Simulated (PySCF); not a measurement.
# CH9BNP: core binding energies at several levels of theory, part 2 of 3

PySCF 2.14.0. Atoms count from 0. Earlier steps stand in the parts before.

## (6) Core holes by ΔSCF: PBE, X2C

What the job is given:

```
{"job": {"kind": "xps", "xc": "PBE"}, "charge": 0, "multiplicity": 1}
C      0.180177     1.647034    -0.400165
B      0.262635     0.340712     0.530801
N     -0.930841    -0.686723     0.061294
P      1.910383    -0.773135     0.454864
H     -0.785635     2.181992    -0.325171
H      0.357326     1.431309    -1.470186
H      0.956393     2.368469    -0.099410
H      0.019611     0.537469     1.718081
H     -0.895379    -1.544013     0.616672
H     -0.839236    -0.951707    -0.921915
H     -1.850986    -0.259517     0.183186
H      2.419740    -0.389593    -0.828606
H      2.756687     0.119512     1.173875
```

With the program's defaults for keys left out, this is: delta-SCF UKS PBE, pcX-2 on the ionised atom, pcseg-1 elsewhere, spin-free X2C.

Log:

```text
ground state, core basis on atom 0 (C), 136 functions
  cycle   1  E = -464.82327062  |g| = 5.77e-01
  cycle   2  E = -464.66538356  |g| = 9.26e-01
  cycle   3  E = -464.92508644  |g| = 7.68e-02
  cycle   4  E = -464.92695486  |g| = 3.54e-02
  cycle   5  E = -464.92738799  |g| = 1.02e-02
  cycle   6  E = -464.92741161  |g| = 3.09e-03
  cycle   7  E = -464.92741475  |g| = 7.10e-04
  cycle   8  E = -464.92741439  |g| = 1.86e-04
  E(ground) = -464.92710192 Eh
hole in C 1s of atom 0
  cycle   1  E = -453.76632998  |g| = 1.52e+00
  cycle   2  E = -452.86109078  |g| = 1.97e+00
  cycle   3  E = -454.26600608  |g| = 3.43e-01
  cycle   4  E = -454.30846497  |g| = 1.50e-01
  cycle   5  E = -454.32271887  |g| = 4.19e-02
  cycle   6  E = -454.32374583  |g| = 7.27e-03
  cycle   7  E = -454.32377536  |g| = 2.71e-03
  cycle   8  E = -454.32378176  |g| = 3.77e-04
  E(ion) = -454.32357861 Eh   <S^2> = 0.7604   hole on atom = 1.000   binding energy = 288.537 eV
ground state, core basis on atom 1 (B), 136 functions
  cycle   1  E = -464.92339092  |g| = 5.57e-02
  cycle   2  E = -464.92336526  |g| = 1.34e-02
  cycle   3  E = -464.92331242  |g| = 1.85e-02
  cycle   4  E = -464.92342161  |g| = 1.79e-03
  cycle   5  E = -464.92342263  |g| = 4.68e-04
  E(ground) = -464.92295495 Eh
hole in B 1s of atom 1
  cycle   1  E = -457.37410754  |g| = 1.19e+00
  cycle   2  E = -455.79747106  |g| = 2.03e+00
  cycle   3  E = -457.73116774  |g| = 3.54e-01
  cycle   4  E = -457.78328213  |g| = 2.18e-01
  cycle   5  E = -457.80797742  |g| = 8.04e-02
  cycle   6  E = -457.81072878  |g| = 1.64e-02
  cycle   7  E = -457.81087504  |g| = 4.03e-03
  cycle   8  E = -457.81088554  |g| = 1.74e-03
  cycle   9  E = -457.81088727  |g| = 4.42e-04
  E(ion) = -457.81046401 Eh   <S^2> = 0.7634   hole on atom = 1.000   binding energy = 193.541 eV
ground state, core basis on atom 2 (N), 136 functions
  cycle   1  E = -464.93885329  |g| = 9.12e-02
  cycle   2  E = -464.93867777  |g| = 3.51e-02
  cycle   3  E = -464.93847250  |g| = 4.68e-02
  cycle   4  E = -464.93893473  |g| = 8.79e-04
  cycle   5  E = -464.93893396  |g| = 3.33e-04
  E(ground) = -464.93861084 Eh
hole in N 1s of atom 2
  cycle   1  E = -449.29950982  |g| = 1.87e+00
  cycle   2  E = -443.28372155  |g| = 3.43e+00
  cycle   3  E = -449.68357155  |g| = 5.88e-01
  cycle   4  E = -449.20314518  |g| = 7.73e-01
  cycle   5  E = -449.94141341  |g| = 2.06e-01
  cycle   6  E = -449.96833244  |g| = 1.02e-01
  cycle   7  E = -449.97576573  |g| = 3.80e-02
  cycle   8  E = -449.97651254  |g| = 1.01e-02
  cycle   9  E = -449.97656541  |g| = 3.63e-03
  cycle  10  E = -449.97657597  |g| = 1.13e-03
  cycle  11  E = -449.97657743  |g| = 3.37e-04
  E(ion) = -449.97617201 Eh   <S^2> = 0.7594   hole on atom = 1.000   binding energy = 407.149 eV
ground state, core basis on atom 3 (P), 147 functions
  cycle   1  E = -465.02315439  |g| = 3.10e-01
  cycle   2  E = -465.02315357  |g| = 4.62e-02
  cycle   3  E = -465.02292771  |g| = 4.89e-02
  cycle   4  E = -465.02336372  |g| = 1.30e-02
  cycle   5  E = -465.02339660  |g| = 1.76e-03
  cycle   6  E = -465.02339862  |g| = 2.77e-04
  E(ground) = -465.02330553 Eh
hole in P 1s of atom 3
  cycle   1  E = -385.05095744  |g| = 4.79e+00
  cycle   2  E = -384.95617172  |g| = 2.41e+00
  cycle   3  E = -385.58299564  |g| = 1.01e+00
  cycle   4  E = -386.11393559  |g| = 3.80e-01
  cycle   5  E = -386.19153899  |g| = 1.36e-01
  cycle   6  E = -386.20082702  |g| = 3.22e-02
  cycle   7  E = -386.20137315  |g| = 1.02e-02
  cycle   8  E = -386.20143751  |g| = 1.37e-03
  cycle   9  E = -386.20143750  |g| = 8.84e-04
  cycle  10  E = -386.20143778  |g| = 1.83e-04
  E(ion) = -386.20155242 Eh   <S^2> = 0.7513   hole on atom = 1.000   binding energy = 2144.849 eV
hole in P 2p of atom 3
  cycle   1  E = -459.69882799  |g| = 1.38e+00
  cycle   2  E = -459.46422009  |g| = 1.31e+00
  cycle   3  E = -460.03098338  |g| = 2.77e-01
  cycle   4  E = -460.07263397  |g| = 1.30e-01
  cycle   5  E = -460.08083575  |g| = 4.77e-02
  cycle   6  E = -460.08208275  |g| = 6.16e-03
  cycle   7  E = -460.08210768  |g| = 1.44e-03
  cycle   8  E = -460.08210831  |g| = 5.81e-04
  cycle   9  E = -460.08210902  |g| = 2.18e-04
  E(ion) = -460.08219659 Eh   <S^2> = 0.7516   hole on atom = 1.002   binding energy = 134.454 eV
  2p3/2 = 134.241 eV   2p1/2 = 135.136 eV
```

Run time: 15 s. Hardware: 1 thread of Arm Neoverse V2, shared host; peak memory 0.52 GiB.

Binding energies by hole, beside the orbital energy of the ground state; the difference holds orbital relaxation and, for a density functional, its self-interaction error:

| hole | stands for | environment | ΔSCF (eV; 2p as the shell's mean) | −ε (eV) | ⟨S²⟩ |
| --- | --- | --- | --- | --- | --- |
| C1s on C0 | C0 | methyl carbon bonded to B | 288.54 | 267.8 | 0.760 |
| B1s on B1 | B1 | boron bonded to C, N, P, H | 193.54 | 176.1 | 0.763 |
| N1s on N2 | N2 | donor nitrogen of a Lewis adduct | 407.15 | 383.1 | 0.759 |
| P1s on P3 | P3 | phosphorus bonded to B, 2 H | 2144.85 | 2080.0 | 0.751 |
| P2p on P3 | P3 | phosphorus bonded to B, 2 H | 134.54 | 121.4 | 0.752 |

With the spin-orbit splitting: P3 2p3/2 134.24, 2p1/2 135.14 eV. The table gives each 2p level as the mean over the whole 2p shell (two parts 2p3/2, one part 2p1/2), which differs a little from the single hole in the log.

## (7) Core holes by ΔSCF: HF, X2C

Settings changed since step 6:

```diff
@@ -1,2 +1,2 @@
-{"job": {"kind": "xps", "xc": "PBE"}, "charge": 0, "multiplicity": 1}
+{"job": {"kind": "xps", "xc": "HF"}, "charge": 0, "multiplicity": 1}
 C      0.180177     1.647034    -0.400165
```

With the program's defaults for keys left out, this is: delta-SCF UKS HF, pcX-2 on the ionised atom, pcseg-1 elsewhere, spin-free X2C.

Log:

```text
ground state, core basis on atom 0 (C), 136 functions
  cycle   1  E = -463.67735007  |g| = 3.94e-01
  cycle   2  E = -463.73298877  |g| = 1.47e-01
  cycle   3  E = -463.73890524  |g| = 5.50e-02
  cycle   4  E = -463.73994820  |g| = 8.60e-03
  cycle   5  E = -463.73999911  |g| = 2.72e-03
  cycle   6  E = -463.74000444  |g| = 8.80e-04
  cycle   7  E = -463.74000500  |g| = 2.25e-04
  E(ground) = -463.74000500 Eh
hole in C 1s of atom 0
  cycle   1  E = -452.55942321  |g| = 1.49e+00
  cycle   2  E = -452.92273501  |g| = 7.48e-01
  cycle   3  E = -453.10840811  |g| = 9.87e-02
  cycle   4  E = -453.11252727  |g| = 2.00e-02
  cycle   5  E = -453.11309086  |g| = 1.26e-02
  cycle   6  E = -453.11343265  |g| = 6.07e-03
  cycle   7  E = -453.11351624  |g| = 1.94e-03
  cycle   8  E = -453.11352390  |g| = 5.96e-04
  cycle   9  E = -453.11352441  |g| = 2.20e-04
  E(ion) = -453.11352441 Eh   <S^2> = 0.7847   hole on atom = 1.000   binding energy = 289.161 eV
ground state, core basis on atom 1 (B), 136 functions
  cycle   1  E = -463.73680308  |g| = 2.47e-02
  cycle   2  E = -463.73688402  |g| = 3.97e-03
  cycle   3  E = -463.73688817  |g| = 1.38e-03
  cycle   4  E = -463.73688876  |g| = 2.66e-04
  E(ground) = -463.73688876 Eh
hole in B 1s of atom 1
  cycle   1  E = -456.17349611  |g| = 1.17e+00
  cycle   2  E = -456.45951857  |g| = 5.62e-01
  cycle   3  E = -456.59693178  |g| = 1.02e-01
  cycle   4  E = -456.60288348  |g| = 1.99e-02
  cycle   5  E = -456.60345525  |g| = 1.27e-02
  cycle   6  E = -456.60377160  |g| = 8.27e-03
  cycle   7  E = -456.60400848  |g| = 3.51e-03
  cycle   8  E = -456.60405882  |g| = 1.22e-03
  cycle   9  E = -456.60406417  |g| = 6.03e-04
  cycle  10  E = -456.60406560  |g| = 2.90e-04
  E(ion) = -456.60406560 Eh   <S^2> = 0.7947   hole on atom = 1.000   binding energy = 194.094 eV
ground state, core basis on atom 2 (N), 136 functions
  cycle   1  E = -463.75257477  |g| = 2.76e-02
  cycle   2  E = -463.75263433  |g| = 3.56e-03
  cycle   3  E = -463.75263738  |g| = 1.69e-03
  cycle   4  E = -463.75263799  |g| = 3.06e-04
  E(ground) = -463.75263799 Eh
hole in N 1s of atom 2
  cycle   1  E = -448.08789264  |g| = 1.84e+00
  cycle   2  E = -448.51362381  |g| = 9.64e-01
  cycle   3  E = -448.75711952  |g| = 1.07e-01
  cycle   4  E = -448.76111924  |g| = 2.15e-02
  cycle   5  E = -448.76164228  |g| = 1.21e-02
  cycle   6  E = -448.76188673  |g| = 4.64e-03
  cycle   7  E = -448.76192455  |g| = 1.34e-03
  cycle   8  E = -448.76192724  |g| = 3.08e-04
  E(ion) = -448.76192724 Eh   <S^2> = 0.7767   hole on atom = 1.000   binding energy = 407.918 eV
ground state, core basis on atom 3 (P), 147 functions
  cycle   1  E = -463.83676981  |g| = 8.50e-02
  cycle   2  E = -463.83695748  |g| = 9.90e-03
  cycle   3  E = -463.83697242  |g| = 4.29e-03
  cycle   4  E = -463.83697649  |g| = 8.27e-04
  cycle   5  E = -463.83697689  |g| = 2.64e-04
  E(ground) = -463.83697689 Eh
hole in P 1s of atom 3
  cycle   1  E = -383.73136509  |g| = 4.68e+00
  cycle   2  E = -384.72713893  |g| = 1.07e+00
  cycle   3  E = -384.84515199  |g| = 1.00e-01
  cycle   4  E = -384.84784861  |g| = 1.74e-02
  cycle   5  E = -384.84800697  |g| = 5.02e-03
  cycle   6  E = -384.84804019  |g| = 2.66e-03
  cycle   7  E = -384.84805414  |g| = 1.58e-03
  cycle   8  E = -384.84806231  |g| = 7.33e-04
  cycle   9  E = -384.84806417  |g| = 2.94e-04
  E(ion) = -384.84806417 Eh   <S^2> = 0.7549   hole on atom = 1.000   binding energy = 2149.398 eV
hole in P 2p of atom 3
  cycle   1  E = -458.51480941  |g| = 1.34e+00
  cycle   2  E = -458.84579081  |g| = 4.68e-01
  cycle   3  E = -458.88698529  |g| = 2.85e-02
  cycle   4  E = -458.88750987  |g| = 1.05e-02
  cycle   5  E = -458.88762117  |g| = 5.02e-03
  cycle   6  E = -458.88766457  |g| = 2.38e-03
  cycle   7  E = -458.88767726  |g| = 1.22e-03
  cycle   8  E = -458.88768179  |g| = 5.83e-04
  cycle   9  E = -458.88768288  |g| = 2.46e-04
  E(ion) = -458.88768288 Eh   <S^2> = 0.7604   hole on atom = 1.002   binding energy = 134.677 eV
  2p3/2 = 134.409 eV   2p1/2 = 135.262 eV
```

Wall time 13 s (1 thread of Arm Neoverse V2, shared host); peak memory 0.49 GiB.

The holes in one table. −ε is the ground-state orbital energy:

| hole | stands for | environment | ΔSCF (eV; 2p as the shell's mean) | −ε (eV) | ⟨S²⟩ |
| --- | --- | --- | --- | --- | --- |
| C1s on C0 | C0 | methyl carbon bonded to B | 289.16 | 304.2 | 0.785 |
| B1s on B1 | B1 | boron bonded to C, N, P, H | 194.09 | 205.8 | 0.795 |
| N1s on N2 | N2 | donor nitrogen of a Lewis adduct | 407.92 | 426.3 | 0.777 |
| P1s on P3 | P3 | phosphorus bonded to B, 2 H | 2149.40 | 2179.8 | 0.755 |
| P2p on P3 | P3 | phosphorus bonded to B, 2 H | 134.69 | 144.8 | 0.760 |

With the spin-orbit splitting: P3 2p3/2 134.41, 2p1/2 135.26 eV. The table gives each 2p level as the mean over the whole 2p shell (two parts 2p3/2, one part 2p1/2), which differs a little from the single hole in the log.

## (8) X-ray photoelectron lines: SCAN, X2C

Settings changed since step 7:

```diff
@@ -1,2 +1,2 @@
-{"job": {"kind": "xps", "xc": "HF"}, "charge": 0, "multiplicity": 1}
+{"job": {"kind": "xps", "basis": "pcX-1"}, "charge": 0, "multiplicity": 1}
 C      0.180177     1.647034    -0.400165
```

Level: delta-SCF UKS SCAN, pcX-1 on the ionised atom, pcseg-1 elsewhere, spin-free X2C.

Log:

```text
ground state, core basis on atom 0 (C), 115 functions
  cycle   1  E = -465.10736467  |g| = 5.22e-01
  cycle   2  E = -465.05327965  |g| = 6.91e-01
  cycle   3  E = -465.19111317  |g| = 6.44e-02
  cycle   4  E = -465.19238786  |g| = 2.53e-02
  cycle   5  E = -465.19260502  |g| = 6.65e-03
  cycle   6  E = -465.19261520  |g| = 2.30e-03
  cycle   7  E = -465.19261784  |g| = 8.64e-04
  cycle   8  E = -465.19261764  |g| = 1.68e-04
  E(ground) = -465.21964085 Eh
hole in C 1s of atom 0
  cycle   1  E = -454.00065676  |g| = 1.50e+00
  cycle   2  E = -453.45722799  |g| = 1.70e+00
  cycle   3  E = -454.51458696  |g| = 3.20e-01
  cycle   4  E = -454.55269084  |g| = 1.02e-01
  cycle   5  E = -454.55876080  |g| = 3.64e-02
  cycle   6  E = -454.55958182  |g| = 5.06e-03
  cycle   7  E = -454.55959695  |g| = 3.23e-03
  cycle   8  E = -454.55960614  |g| = 9.94e-04
  cycle   9  E = -454.55960804  |g| = 5.46e-04
  cycle  10  E = -454.55960750  |g| = 2.77e-04
  E(ion) = -454.58604111 Eh   <S^2> = 0.7673   hole on atom = 1.000   binding energy = 289.355 eV
ground state, core basis on atom 1 (B), 115 functions
  cycle   1  E = -465.19101437  |g| = 3.61e-02
  cycle   2  E = -465.19074363  |g| = 4.31e-02
  cycle   3  E = -465.19127151  |g| = 5.28e-03
  cycle   4  E = -465.19127961  |g| = 1.91e-03
  cycle   5  E = -465.19127931  |g| = 2.96e-04
  E(ground) = -465.21993270 Eh
hole in B 1s of atom 1
  cycle   1  E = -457.62477204  |g| = 1.18e+00
  cycle   2  E = -456.63846842  |g| = 1.70e+00
  cycle   3  E = -457.98706915  |g| = 3.12e-01
  cycle   4  E = -458.03909226  |g| = 1.25e-01
  cycle   5  E = -458.04924141  |g| = 3.59e-02
  cycle   6  E = -458.04985447  |g| = 1.26e-02
  cycle   7  E = -458.04993037  |g| = 5.73e-03
  cycle   8  E = -458.04995319  |g| = 2.17e-03
  cycle   9  E = -458.04995828  |g| = 1.23e-03
  cycle  10  E = -458.04996006  |g| = 3.97e-04
  E(ion) = -458.08082796 Eh   <S^2> = 0.7739   hole on atom = 1.000   binding energy = 194.265 eV
ground state, core basis on atom 2 (N), 115 functions
  cycle   1  E = -465.19270830  |g| = 3.58e-02
  cycle   2  E = -465.19243545  |g| = 4.90e-02
  cycle   3  E = -465.19290802  |g| = 3.52e-03
  cycle   4  E = -465.19290918  |g| = 1.24e-03
  cycle   5  E = -465.19291047  |g| = 2.44e-04
  E(ground) = -465.21813200 Eh
hole in N 1s of atom 2
  cycle   1  E = -449.51630061  |g| = 1.85e+00
  cycle   2  E = -447.31043709  |g| = 2.47e+00
  cycle   3  E = -449.96969238  |g| = 5.99e-01
  cycle   4  E = -450.13857170  |g| = 2.63e-01
  cycle   5  E = -450.18615917  |g| = 9.53e-02
  cycle   6  E = -450.19235714  |g| = 2.94e-02
  cycle   7  E = -450.19288192  |g| = 9.97e-03
  cycle   8  E = -450.19294067  |g| = 2.07e-03
  cycle   9  E = -450.19294401  |g| = 8.89e-04
  cycle  10  E = -450.19294438  |g| = 2.97e-04
  E(ion) = -450.21857484 Eh   <S^2> = 0.7647   hole on atom = 1.000   binding energy = 408.159 eV
ground state, core basis on atom 3 (P), 127 functions
  cycle   1  E = -465.30723209  |g| = 2.16e-01
  cycle   2  E = -465.30688356  |g| = 6.04e-02
  cycle   3  E = -465.30653898  |g| = 7.30e-02
  cycle   4  E = -465.30775085  |g| = 4.15e-03
  cycle   5  E = -465.30775564  |g| = 2.46e-03
  cycle   6  E = -465.30775609  |g| = 1.09e-04
  E(ground) = -465.30404724 Eh
hole in P 1s of atom 3
  cycle   1  E = -385.20490602  |g| = 4.71e+00
  cycle   2  E = -385.56496228  |g| = 2.06e+00
  cycle   3  E = -386.08160678  |g| = 6.97e-01
  cycle   4  E = -386.31368003  |g| = 2.41e-01
  cycle   5  E = -386.34626617  |g| = 5.94e-02
  cycle   6  E = -386.34794624  |g| = 2.07e-02
  cycle   7  E = -386.34816650  |g| = 4.95e-03
  cycle   8  E = -386.34818125  |g| = 1.52e-03
  cycle   9  E = -386.34818229  |g| = 5.30e-04
  cycle  10  E = -386.34818272  |g| = 1.81e-04
  E(ion) = -386.34685089 Eh   <S^2> = 0.7519   hole on atom = 1.000   binding energy = 2148.535 eV
hole in P 2p of atom 3
  cycle   1  E = -459.93915141  |g| = 1.38e+00
  cycle   2  E = -459.92155296  |g| = 1.10e+00
  cycle   3  E = -460.29657672  |g| = 2.07e-01
  cycle   4  E = -460.31972706  |g| = 8.16e-02
  cycle   5  E = -460.32321585  |g| = 2.80e-02
  cycle   6  E = -460.32361906  |g| = 7.90e-03
  cycle   7  E = -460.32365561  |g| = 2.74e-03
  cycle   8  E = -460.32366071  |g| = 9.27e-04
  cycle   9  E = -460.32366246  |g| = 6.26e-04
  cycle  10  E = -460.32366173  |g| = 1.79e-04
  E(ion) = -460.33118668 Eh   <S^2> = 0.7533   hole on atom = 1.002   binding energy = 135.318 eV
  2p3/2 = 135.110 eV   2p1/2 = 136.001 eV
```

Wall time 21 s (1 thread of Arm Neoverse V2, shared host); peak memory 0.42 GiB.

Binding energies by hole, beside the orbital energy of the ground state; the difference holds orbital relaxation and, for a density functional, its self-interaction error:

| hole | stands for | environment | ΔSCF (eV; 2p as the shell's mean) | −ε (eV) | ⟨S²⟩ |
| --- | --- | --- | --- | --- | --- |
| C1s on C0 | C0 | methyl carbon bonded to B | 289.35 | 272.2 | 0.767 |
| B1s on B1 | B1 | boron bonded to C, N, P, H | 194.26 | 178.9 | 0.774 |
| N1s on N2 | N2 | donor nitrogen of a Lewis adduct | 408.16 | 388.4 | 0.765 |
| P1s on P3 | P3 | phosphorus bonded to B, 2 H | 2148.53 | 2091.2 | 0.752 |
| P2p on P3 | P3 | phosphorus bonded to B, 2 H | 135.41 | 124.3 | 0.753 |

With the spin-orbit splitting: P3 2p3/2 135.11, 2p1/2 136.00 eV. The table gives each 2p level as the mean over the whole 2p shell (two parts 2p3/2, one part 2p1/2), which differs a little from the single hole in the log.

## (9) Core-electron binding energies: SCAN, X2C

Settings changed since step 8:

```diff
@@ -1,2 +1,2 @@
-{"job": {"kind": "xps", "basis": "pcX-1"}, "charge": 0, "multiplicity": 1}
+{"job": {"kind": "xps", "basis": "def2-TZVP"}, "charge": 0, "multiplicity": 1}
 C      0.180177     1.647034    -0.400165
```

With the program's defaults for keys left out, this is: delta-SCF UKS SCAN, def2-TZVP on the ionised atom, pcseg-1 elsewhere, spin-free X2C.

Log:

```text
ground state, core basis on atom 0 (C), 122 functions
  cycle   1  E = -465.12034134  |g| = 5.33e-01
  cycle   2  E = -465.05635413  |g| = 7.20e-01
  cycle   3  E = -465.20767295  |g| = 6.71e-02
  cycle   4  E = -465.20909283  |g| = 2.65e-02
  cycle   5  E = -465.20933489  |g| = 6.63e-03
  cycle   6  E = -465.20934645  |g| = 2.34e-03
  cycle   7  E = -465.20934626  |g| = 9.40e-04
  cycle   8  E = -465.20934624  |g| = 1.99e-04
  E(ground) = -465.23676576 Eh
hole in C 1s of atom 0
  cycle   1  E = -454.01554976  |g| = 1.47e+00
  cycle   2  E = -453.49711671  |g| = 1.57e+00
  cycle   3  E = -454.49890940  |g| = 3.62e-01
  cycle   4  E = -454.55411446  |g| = 1.07e-01
  cycle   5  E = -454.56135277  |g| = 2.94e-02
  cycle   6  E = -454.56187346  |g| = 5.73e-03
  cycle   7  E = -454.56189555  |g| = 3.03e-03
  cycle   8  E = -454.56190378  |g| = 1.08e-03
  cycle   9  E = -454.56190484  |g| = 5.46e-04
  cycle  10  E = -454.56190454  |g| = 3.27e-04
  E(ion) = -454.58849841 Eh   <S^2> = 0.7660   hole on atom = 1.000   binding energy = 289.754 eV
ground state, core basis on atom 1 (B), 122 functions
  cycle   1  E = -465.20446359  |g| = 3.38e-02
  cycle   2  E = -465.20415320  |g| = 4.33e-02
  cycle   3  E = -465.20472145  |g| = 5.29e-03
  cycle   4  E = -465.20472904  |g| = 1.44e-03
  cycle   5  E = -465.20473114  |g| = 3.55e-04
  E(ground) = -465.23332609 Eh
hole in B 1s of atom 1
  cycle   1  E = -457.63559584  |g| = 1.16e+00
  cycle   2  E = -456.71614646  |g| = 1.58e+00
  cycle   3  E = -457.97073685  |g| = 3.49e-01
  cycle   4  E = -458.04205121  |g| = 1.05e-01
  cycle   5  E = -458.04925790  |g| = 3.39e-02
  cycle   6  E = -458.04989903  |g| = 1.07e-02
  cycle   7  E = -458.04996237  |g| = 4.19e-03
  cycle   8  E = -458.04998004  |g| = 2.10e-03
  cycle   9  E = -458.04998455  |g| = 1.16e-03
  cycle  10  E = -458.04998685  |g| = 3.73e-04
  E(ion) = -458.08131780 Eh   <S^2> = 0.7708   hole on atom = 1.000   binding energy = 194.616 eV
ground state, core basis on atom 2 (N), 122 functions
  cycle   1  E = -465.22136500  |g| = 1.51e-02
  cycle   2  E = -465.22133395  |g| = 1.63e-02
  cycle   3  E = -465.22140456  |g| = 3.68e-03
  cycle   4  E = -465.22140792  |g| = 1.06e-03
  cycle   5  E = -465.22140861  |g| = 1.91e-04
  E(ground) = -465.24705265 Eh
hole in N 1s of atom 2
  cycle   1  E = -449.54564404  |g| = 1.80e+00
  cycle   2  E = -447.29462498  |g| = 2.33e+00
  cycle   3  E = -449.95190022  |g| = 6.37e-01
  cycle   4  E = -450.16767068  |g| = 2.31e-01
  cycle   5  E = -450.20110217  |g| = 9.45e-02
  cycle   6  E = -450.20679414  |g| = 2.77e-02
  cycle   7  E = -450.20728016  |g| = 8.84e-03
  cycle   8  E = -450.20732809  |g| = 2.20e-03
  cycle   9  E = -450.20733047  |g| = 8.21e-04
  cycle  10  E = -450.20733075  |g| = 2.90e-04
  E(ion) = -450.23286429 Eh   <S^2> = 0.7640   hole on atom = 1.000   binding energy = 408.557 eV
ground state, core basis on atom 3 (P), 124 functions
  cycle   1  E = -465.22759607  |g| = 3.32e-02
  cycle   2  E = -465.22745124  |g| = 3.68e-02
  cycle   3  E = -465.22792805  |g| = 6.54e-03
  cycle   4  E = -465.22793517  |g| = 2.21e-03
  cycle   5  E = -465.22793630  |g| = 2.71e-04
  E(ground) = -465.22573596 Eh
hole in P 1s of atom 3
  cycle   1  E = -385.10137183  |g| = 3.19e+00
  cycle   2  E = -385.31985776  |g| = 1.67e+00
  cycle   3  E = -385.87016238  |g| = 6.22e-01
  cycle   4  E = -386.10204837  |g| = 1.67e-01
  cycle   5  E = -386.11728742  |g| = 6.36e-02
  cycle   6  E = -386.11956496  |g| = 9.63e-03
  cycle   7  E = -386.11960846  |g| = 5.11e-03
  cycle   8  E = -386.11962427  |g| = 8.44e-04
  cycle   9  E = -386.11962512  |g| = 4.99e-04
  E(ion) = -386.11967895 Eh   <S^2> = 0.7519   hole on atom = 1.000   binding energy = 2152.585 eV
hole in P 2p of atom 3
  cycle   1  E = -459.85270423  |g| = 1.33e+00
  cycle   2  E = -459.79090394  |g| = 1.04e+00
  cycle   3  E = -460.18938905  |g| = 2.54e-01
  cycle   4  E = -460.22897143  |g| = 8.58e-02
  cycle   5  E = -460.23288877  |g| = 2.82e-02
  cycle   6  E = -460.23333053  |g| = 6.16e-03
  cycle   7  E = -460.23335193  |g| = 3.45e-03
  cycle   8  E = -460.23336119  |g| = 9.84e-04
  cycle   9  E = -460.23336189  |g| = 6.03e-04
  cycle  10  E = -460.23336258  |g| = 2.54e-04
  E(ion) = -460.24403333 Eh   <S^2> = 0.7534   hole on atom = 1.002   binding energy = 135.559 eV
  2p3/2 = 135.351 eV   2p1/2 = 136.228 eV
```

Run time: 23 s. Hardware: 1 thread of Arm Neoverse V2, shared host; peak memory 0.42 GiB.

Binding energies by hole, beside the orbital energy of the ground state; the difference holds orbital relaxation and, for a density functional, its self-interaction error:

| hole | stands for | environment | ΔSCF (eV; 2p as the shell's mean) | −ε (eV) | ⟨S²⟩ |
| --- | --- | --- | --- | --- | --- |
| C1s on C0 | C0 | methyl carbon bonded to B | 289.75 | 272.2 | 0.766 |
| B1s on B1 | B1 | boron bonded to C, N, P, H | 194.62 | 179.0 | 0.771 |
| N1s on N2 | N2 | donor nitrogen of a Lewis adduct | 408.56 | 388.4 | 0.764 |
| P1s on P3 | P3 | phosphorus bonded to B, 2 H | 2152.59 | 2092.4 | 0.752 |
| P2p on P3 | P3 | phosphorus bonded to B, 2 H | 135.64 | 124.5 | 0.753 |

With the spin-orbit splitting: P3 2p3/2 135.35, 2p1/2 136.23 eV. The table gives each 2p level as the mean over the whole 2p shell (two parts 2p3/2, one part 2p1/2), which differs a little from the single hole in the log.

(Part 2 of 3 ends here.)
